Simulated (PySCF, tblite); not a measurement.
# C₂H₆BrNSi: diradical character, part 3 of 3

tblite 0.8.0 and PySCF 2.14.0. Atoms count from 0.

## 15. Diradical character: wB97X/def2-SVP, geometry of multiplicity 1

What the job is given:

```
{"job": {"kind": "bs", "xc": "wB97X", "basis": "def2-SVP", "rks": true, "grid": 1}, "charge": 0, "high_spin_multiplicity": 3}
Si     1.738887     0.469403     1.016652
Br     2.694889    -1.610215     1.055931
N      0.266246     0.160003     0.164040
C     -0.607598     1.305159    -0.010891
C     -0.273947    -1.050939    -0.409348
H     -1.590608     1.131212     0.461945
H     -0.779603     1.517579    -1.081100
H     -0.163283     2.203061     0.448178
H      0.424474    -1.886233    -0.276870
H     -1.234028    -1.315641     0.068766
H     -0.464481    -0.918147    -1.489230
```

Level: wB97X/def2-SVP high-spin, broken-symmetry and restricted single points, gas phase.

What it wrote:

```text
high-spin state, multiplicity 3
final grid: 44056 points
cycle   1  E = -2997.6326705538  dE = -2.282e-02  |g| = 7.440e-02  |ddm| = 3.146e-01
cycle   2  E = -2997.6341403100  dE = -1.470e-03  |g| = 4.696e-02  |ddm| = 9.945e-02
cycle   3  E = -2997.6347288335  dE = -5.885e-04  |g| = 7.265e-03  |ddm| = 3.527e-02
cycle   4  E = -2997.6348401569  dE = -1.113e-04  |g| = 2.928e-03  |ddm| = 2.317e-02
cycle   5  E = -2997.6348649734  dE = -2.482e-05  |g| = 1.760e-03  |ddm| = 1.052e-02
cycle   6  E = -2997.6348729625  dE = -7.989e-06  |g| = 9.133e-04  |ddm| = 6.251e-03
cycle   7  E = -2997.6348757930  dE = -2.830e-06  |g| = 3.764e-04  |ddm| = 4.701e-03
cycle   8  E = -2997.6348762727  dE = -4.798e-07  |g| = 1.650e-04  |ddm| = 1.828e-03
cycle   9  E = -2997.6348763839  dE = -1.112e-07  |g| = 7.374e-05  |ddm| = 8.925e-04
cycle  10  E = -2997.6348764144  dE = -3.053e-08  |g| = 3.774e-05  |ddm| = 4.592e-04
cycle  11  E = -2997.6348764254  dE = -1.095e-08  |g| = 2.365e-05  |ddm| = 2.841e-04
cycle  12  E = -2997.6348764299  dE = -4.476e-09  |g| = 1.683e-05  |ddm| = 1.604e-04
converged SCF energy = -2997.6348764299

broken-symmetry state, M_S = 0, start: spins of the second site flipped
final grid: 44056 points
cycle   1  E = -2997.6985360533  dE = -7.494e-02  |g| = 8.154e-02  |ddm| = 5.435e-01
cycle   2  E = -2997.7236984150  dE = -2.516e-02  |g| = 5.436e-02  |ddm| = 2.995e-01
cycle   3  E = -2997.7338311580  dE = -1.013e-02  |g| = 4.629e-02  |ddm| = 1.868e-01
cycle   4  E = -2997.7424672568  dE = -8.636e-03  |g| = 2.119e-02  |ddm| = 2.441e-01
cycle   5  E = -2997.7449648965  dE = -2.498e-03  |g| = 1.267e-02  |ddm| = 1.285e-01
cycle   6  E = -2997.7461566414  dE = -1.192e-03  |g| = 5.291e-03  |ddm| = 1.320e-01
cycle   7  E = -2997.7462603372  dE = -1.037e-04  |g| = 1.608e-03  |ddm| = 3.603e-02
cycle   8  E = -2997.7462703470  dE = -1.001e-05  |g| = 4.670e-04  |ddm| = 1.087e-02
cycle   9  E = -2997.7462711573  dE = -8.103e-07  |g| = 1.653e-04  |ddm| = 3.397e-03
cycle  10  E = -2997.7462711978  dE = -4.051e-08  |g| = 6.294e-05  |ddm| = 3.844e-04
cycle  11  E = -2997.7462712058  dE = -8.068e-09  |g| = 1.894e-05  |ddm| = 2.815e-04
converged SCF energy = -2997.7462712058

<S^2> high spin = 2.0053, broken symmetry = 0.0000
E(HS) - E(BS) = 24448.33 cm-1
J_noodleman = -24448.33 cm-1
J_unprojected = -12224.16 cm-1
J_yamaguchi = -12192.14 cm-1

restricted closed-shell singlet
final grid: 44056 points
cycle   1  E = -2997.7441447566  dE = -5.590e-03  |g| = 9.496e-02  |ddm| = 3.197e-01
cycle   2  E = -2997.7436734334  dE =  4.713e-04  |g| = 1.105e-01  |ddm| = 1.564e-01
cycle   3  E = -2997.7462505813  dE = -2.577e-03  |g| = 5.390e-03  |ddm| = 7.979e-02
cycle   4  E = -2997.7462660150  dE = -1.543e-05  |g| = 2.824e-03  |ddm| = 1.010e-02
cycle   5  E = -2997.7462706441  dE = -4.629e-06  |g| = 7.243e-04  |ddm| = 6.289e-03
cycle   6  E = -2997.7462711655  dE = -5.214e-07  |g| = 2.030e-04  |ddm| = 2.247e-03
cycle   7  E = -2997.7462712052  dE = -3.969e-08  |g| = 4.319e-05  |ddm| = 7.454e-04
cycle   8  E = -2997.7462712065  dE = -1.254e-09  |g| = 1.566e-05  |ddm| = 1.371e-04
converged SCF energy = -2997.7462712065
```

Run time: 35 s. Hardware: 1 thread of Intel Xeon at 2.50GHz, shared host; peak memory 0.54 GiB.

The broken-symmetry state collapsed to a closed shell, so its J has no meaning.

In short:

```tsv
quantity	value
closed shell less high spin	-69.9 kcal/mol
```

## 16. Diradical character: CASSCF and SC-NEVPT2/LANL2DZ (2,2) in tetrahydrofuran, geometry of multiplicity 1

The job, as its differences from that of step 15:

```diff
@@ -1,2 +1,2 @@
-{"job": {"kind": "bs", "xc": "wB97X", "basis": "def2-SVP", "rks": true, "grid": 1}, "charge": 0, "high_spin_multiplicity": 3}
+{"job": {"kind": "cas", "basis": "LANL2DZ", "active": "natural", "max": 8, "thr": 0.006, "orbitals": "high", "solvent": "tetrahydrofuran", "x2c": false}, "charge": 0, "high_spin_multiplicity": 3}
 Si     1.738887     0.469403     1.016652
```

With the program's defaults for keys left out, this is: CASSCF and SC-NEVPT2/LANL2DZ spin states, IEF-PCM tetrahydrofuran.

What it wrote:

```text
start orbitals: natural orbitals of the high-spin HF determinant (converged)
active space: 2 electrons in 2 orbitals, 17 closed; orbitals optimised for multiplicities 3
macro   0  E = -150.2568595336  dE =  0.000e+00  |g| = 1.208e-02
macro   1  E = -150.2569306379  dE = -7.110e-05  |g| = 6.528e-03
macro   2  E = -150.2569548926  dE = -2.425e-05  |g| = 3.165e-03
macro   3  E = -150.2569561238  dE = -1.231e-06  |g| = 1.825e-03
macro   4  E = -150.2569564654  dE = -3.416e-07  |g| = 3.964e-04
macro   5  E = -150.2569565023  dE = -3.689e-08  |g| = 1.137e-04
CASSCF converged, mean energy = -150.2569565023
2S+1 = 3  root 0  E(CAS) = -150.25695650  E(NEVPT2) = -150.58505697  occupations 1.000 1.000
2S+1 = 1  root 0  E(CAS) = -150.33164092  E(NEVPT2) = -150.67627684  occupations 1.956 0.044
2S+1 = 1  root 1  E(CAS) = -150.15449226  E(NEVPT2) = -150.50519379  occupations 1.004 0.996
2S+1 = 1  root 2  E(CAS) = -149.98394418  E(NEVPT2) = -150.34203839  occupations 1.956 0.044
D(spin-spin) = -0.1829 cm-1, E/D = 0.181
```

Wall time 4.6 s (1 thread of Intel Xeon at 2.50GHz, shared host); peak memory 0.51 GiB.

The solvent's field is frozen at that of the high-spin determinant; only differences between these total energies have meaning.

J and the spin gap of this run are not to be taken as properties: the orbitals were optimised for multiplicity 3 alone, so the other state lies too high.

## 17. Diradical character: CASSCF and SC-NEVPT2/def2-SVPD (2,2) in dichloromethane, geometry of multiplicity 1

The job, as its differences from that of step 16:

```diff
@@ -1,2 +1,2 @@
-{"job": {"kind": "cas", "basis": "LANL2DZ", "active": "natural", "max": 8, "thr": 0.006, "orbitals": "high", "solvent": "tetrahydrofuran", "x2c": false}, "charge": 0, "high_spin_multiplicity": 3}
+{"job": {"kind": "cas", "basis": "def2-SVPD", "active": "natural", "max": 8, "x2c": false, "solvent": "dichloromethane"}, "charge": 0, "high_spin_multiplicity": 3}
 Si     1.738887     0.469403     1.016652
```

Level: CASSCF and SC-NEVPT2/def2-SVPD spin states, IEF-PCM dichloromethane.

What it wrote:

```text
start orbitals: natural orbitals of the high-spin HF determinant (converged)
active space: 2 electrons in 2 orbitals, 36 closed; orbitals optimised for multiplicities 3 1
macro   0  E = -2994.5317538777  dE =  0.000e+00  |g| = 1.234e-01
macro   1  E = -2994.5346514548  dE = -2.898e-03  |g| = 4.043e-02
macro   2  E = -2994.5350555181  dE = -4.041e-04  |g| = 2.483e-02
macro   3  E = -2994.5351088573  dE = -5.334e-05  |g| = 7.995e-03
macro   4  E = -2994.5351180275  dE = -9.170e-06  |g| = 2.538e-03
macro   5  E = -2994.5351190680  dE = -1.040e-06  |g| = 8.092e-04
macro   6  E = -2994.5351191468  dE = -7.884e-08  |g| = 2.767e-04
CASSCF converged, mean energy = -2994.5351191468
2S+1 = 3  root 0  E(CAS) = -2994.48845577  E(NEVPT2) = -2995.27008152  occupations 1.000 1.000
2S+1 = 1  root 0  E(CAS) = -2994.58178253  E(NEVPT2) = -2995.37508229  occupations 1.929 0.071
2S+1 = 1  root 1  E(CAS) = -2994.34635762  E(NEVPT2) = -2995.19417628  occupations 1.003 0.997
2S+1 = 1  root 2  E(CAS) = -2994.19882429  E(NEVPT2) = -2995.04966966  occupations 1.929 0.071
D(spin-spin) = -0.2734 cm-1, E/D = 0.076
D(spin-orbit) = 0.0221 cm-1, D(total) = -0.2844 cm-1, E/D = 0.108
```

Run time: 22 s. Hardware: 1 thread of Intel Xeon at 2.50GHz, shared host; peak memory 0.63 GiB.

The solvent's field is frozen at that of the high-spin determinant; only differences between these total energies have meaning.

In short:

```tsv
quantity	value
low less high spin (NEVPT2)	-65.9 kcal/mol
diradical index y0	0.07
zero-field D	-0.284 cm⁻¹
```

## 18. Diradical character (C₂H₆BrNSi (quartet)): HF/def2-SVP, geometry of multiplicity 1

The job, as its differences from that of step 17:

```diff
@@ -1,2 +1,2 @@
-{"job": {"kind": "cas", "basis": "def2-SVPD", "active": "natural", "max": 8, "x2c": false, "solvent": "dichloromethane"}, "charge": 0, "high_spin_multiplicity": 3}
+{"job": {"kind": "bs", "xc": "HF", "basis": "def2-SVP", "rks": true, "grid": 1}, "charge": 0, "high_spin_multiplicity": 4}
 Si     1.738887     0.469403     1.016652
```

Level: HF/def2-SVP high-spin, broken-symmetry and restricted single points, gas phase.

What it wrote:

```text
RuntimeError: Electron number 74 and spin 3 are not consistent
Note mol.spin = 2S = Nalpha - Nbeta, not 2S+1
```

Hardware: 1 thread of Intel Xeon at 2.50GHz, shared host.

**What went wrong.** Charge and multiplicity don't fit the number of electrons: an even count needs an odd multiplicity, and the reverse. The remedy is to mend the charge or the multiplicity.

## 19. Spin gaps side by side

J for H = −2J S1·S2; the gap is low spin less high spin (projected; unprojected where the broken-symmetry state collapsed; or NEVPT2):

```tsv
step	level	geometry	J (cm⁻¹)	gap (kcal/mol)	time
5	CASSCF and SC-NEVPT2/def2-SVP (2,2)	geometry of multiplicity 3	–	-30.4	21 s
7	M06/def2-SVP	geometry of multiplicity 3	–	-33.1	94 s
8	wB97X/def2-SVP	geometry of multiplicity 3	–	-28.3	46 s
10	CASSCF and SC-NEVPT2/def2-SVPD (2,2) in dichloromethane	geometry of multiplicity 3	–	-31.0	37 s
12	CASSCF and SC-NEVPT2/def2-SVP (2,2)	geometry of multiplicity 1	–	-68.7	17 s
13	HF/def2-SVP	geometry of multiplicity 1	–	-52.0	9.1 s
14	M06/def2-SVP	geometry of multiplicity 1	–	-73.2	80 s
15	wB97X/def2-SVP	geometry of multiplicity 1	–	-69.9	35 s
17	CASSCF and SC-NEVPT2/def2-SVPD (2,2) in dichloromethane	geometry of multiplicity 1	–	-65.9	22 s
```

CASSCF times leave out a start SCF that an earlier step had already made.

## 20. Outcome

The summary covers parts 1 to 3.

```
                                                                                             quantity                               value
low less high spin (NEVPT2) (step 5, CASSCF and SC-NEVPT2/def2-SVP (2,2), geometry of multiplicity 3)                      -30.4 kcal/mol
         diradical index y0 (step 5, CASSCF and SC-NEVPT2/def2-SVP (2,2), geometry of multiplicity 3)                                0.12
               zero-field D (step 5, CASSCF and SC-NEVPT2/def2-SVP (2,2), geometry of multiplicity 3)                          0.276 cm⁻¹
                relaxed multiplicity 1 less 3 (PBE0-D3(BJ)/def2-SVP, unprojected, ⟨S²⟩ 0.00 and 2.00)                      -49.3 kcal/mol
                                                                                                 runs  2 failed, 0 ended on unsound input
```

What this shows: Step 6 is set aside for J and the spin gap: the broken-symmetry state has ⟨S²⟩ 0.44 where antiparallel sites give about 1.0, so the electrons meant to stay apart are largely paired. Step 9 is set aside for J and the spin gap: the orbitals were optimised for multiplicity 3 alone, so the other state lies too high. In steps 5, 10, 12, 17 y0 is under 0.15: in the low-spin state the magnetic electrons pair up in one orbital, so J is a formal number and only the gap is given.
